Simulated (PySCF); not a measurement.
# CH2ClNSi (SMILES N#C[SiH2]Cl) at 6 levels

We compute a comparison of 6 runs (BHLYP/def2-SVPD, CAM-B3LYP/def2-SVPD, M06-2X/def2-SVPD, TPSS/def2-SVPD, r2SCAN/def2-SVPD, wB97M-V/def2-SVPD) of CH2ClNSi. The job is set up through a Python script.

Program for the calculation: PySCF 2.14.0.

2 further runs of the same task are left out: 2 set aside as unsound or not needed.

## Step 1: The system as given

CH2ClNSi has 6 atoms, charge 0, and is taken as a singlet. As SMILES, `N#C[SiH2]Cl`. One bond was lengthened or shortened from a relaxed shape.

Bond lengths: N1–C2 1.152 Å, C2–Si3 1.845 Å, Si3–Cl4 2.034 Å, Si3–H5 1.475 Å, Si3–H6 1.696 Å. Angles: N1–C2–Si3 179.0°, C2–Si3–Cl4 108.3°, C2–Si3–H5 107.7°, C2–Si3–H6 107.7°, Cl4–Si3–H5 110.1°, Cl4–Si3–H6 110.1°, H5–Si3–H6 112.8°.

## Step 2: The energy at BHLYP/def2-SVPD (run 1)

The input, input.py:

```python
from pyscf import gto, dft

mol = gto.M(
    atom='''
N    0.725046  -2.319972   0.698819
C    0.418146  -1.285772   0.295819
Si  -0.045754   0.383028  -0.339781
Cl  -1.884154   0.250128  -1.200881
H    0.958546   0.774228  -1.346481
H   -0.096700   1.443000   0.983200
''',
    verbose=3,
    max_memory=1860,
    basis='def2-svpd',
    spin=0,
)

mf = dft.RKS(mol)
mf.xc = 'bhandhlyp'
mf.conv_tol = 1e-10
mf.grids.level = 5
mf.kernel()
if not mf.converged:
    mf = mf.newton().run(mf.mo_coeff, mf.mo_occ)

e_tot = mf.e_tot
print(f'total energy: {e_tot:.8f} hartree')
```

Launch:

```sh
$ OMP_NUM_THREADS=1 python input.py
```

The log of the run:

```text
converged SCF energy = -843.419859909276
total energy: -843.41985991 hartree
```

Wall time 20 s (1 thread of Intel Xeon at 2.70GHz, shared host); peak memory 0.56 GiB.

## Step 3: The energy at CAM-B3LYP/def2-SVPD (run 2)

The input, job.py:

```python
from pyscf import gto, dft

mol = gto.M(
    atom=[
    ('N', (0.725046, -2.319972, 0.698819)),
    ('C', (0.418146, -1.285772, 0.295819)),
    ('Si', (-0.045754, 0.383028, -0.339781)),
    ('Cl', (-1.884154, 0.250128, -1.200881)),
    ('H', (0.958546, 0.774228, -1.346481)),
    ('H', (-0.096700, 1.443000, 0.983200)),
],
    max_memory=1860,
    verbose=3,
    basis='def2-svpd',
)

calc0 = dft.RKS(mol, xc='cam-b3lyp')
calc0.conv_tol = 1e-10
calc0.grids.level = 5
calc0.kernel()
if not calc0.converged:
    calc0 = calc0.newton().run(calc0.mo_coeff, calc0.mo_occ)

energy = calc0.e_tot
print(f'total energy: {energy:.8f} hartree')
```

Launch:

```sh
$ OMP_NUM_THREADS=1 python job.py
```

The log of the run:

```text
converged SCF energy = -843.447406844939
total energy: -843.44740684 hartree
```

Wall time 29 s (1 thread of Intel Xeon at 2.70GHz, shared host); peak memory 0.56 GiB.

Runs 3 to 5 aren't shown in full; the table further down has their settings and results.

## Step 4: A single-point energy at wB97M-V/def2-SVPD (run 6)

The input, input.py:

```python
from pyscf import gto, dft

molecule = gto.M(
    atom='''
N      0.725046    -2.319972     0.698819
C      0.418146    -1.285772     0.295819
Si    -0.045754     0.383028    -0.339781
Cl    -1.884154     0.250128    -1.200881
H      0.958546     0.774228    -1.346481
H     -0.096700     1.443000     0.983200
''',
    max_memory=1860,
    basis='def2-svpd',
    verbose=3,
    spin=0,
)

mf = dft.RKS(molecule)
mf.xc = 'wb97m-v'
mf.conv_tol = 1e-10
mf.grids.level = 5
mf.nlcgrids.level = 1
mf.kernel()
if not mf.converged:
    mf = mf.newton().run(mf.mo_coeff, mf.mo_occ)

etot = mf.e_tot
print('E = %.10f Eh' % etot)
```

Launch:

```sh
$ OMP_NUM_THREADS=1 python input.py
```

The log of the run:

```text
converged SCF energy = -843.407037408126
E = -843.4070374081 Eh
```

It took 86 s on 1 thread of Intel Xeon at 2.70GHz, shared host; peak memory 0.62 GiB.

## Step 5: Overview of the runs

```tsv
run	level	nlc grid	energy (Eh)	dipole moment (D)	HOMO energy (eV)	LUMO energy (eV)	wall time
1	BHLYP/def2-SVPD	–	-843.419860	3.08	-10.76	-0.49	20 s
2	CAM-B3LYP/def2-SVPD	–	-843.447407	3.05	-10.90	-0.39	29 s
3	M06-2X/def2-SVPD	–	-843.408989	3.02	-10.78	-0.59	32 s
4	TPSS/def2-SVPD	–	-843.539894	2.88	-8.42	-2.22	37 s
5	r2SCAN/def2-SVPD	–	-843.364585	2.96	-8.58	-2.19	34 s
6	wB97M-V/def2-SVPD	1	-843.407037	2.98	-11.73	0.43	86 s
```

## Step 6: Summary of results

```
            quantity          value
 run 6: total energy  -843.40704 Eh
run 6: dipole moment         2.98 D
  run 6: HOMO energy      -11.73 eV
  run 6: LUMO energy        0.43 eV
run 6: HOMO–LUMO gap       12.16 eV
```

In words: The dipole moment (its size) runs from 2.88 D (TPSS/def2-SVPD) to 3.08 D (BHLYP/def2-SVPD). The HOMO–LUMO gap runs from 6.19 eV (TPSS/def2-SVPD) to 12.16 eV (wB97M-V/def2-SVPD). Totals of different functionals can't be ranked against each other. All runs together took 4 min, the longest 86 s.
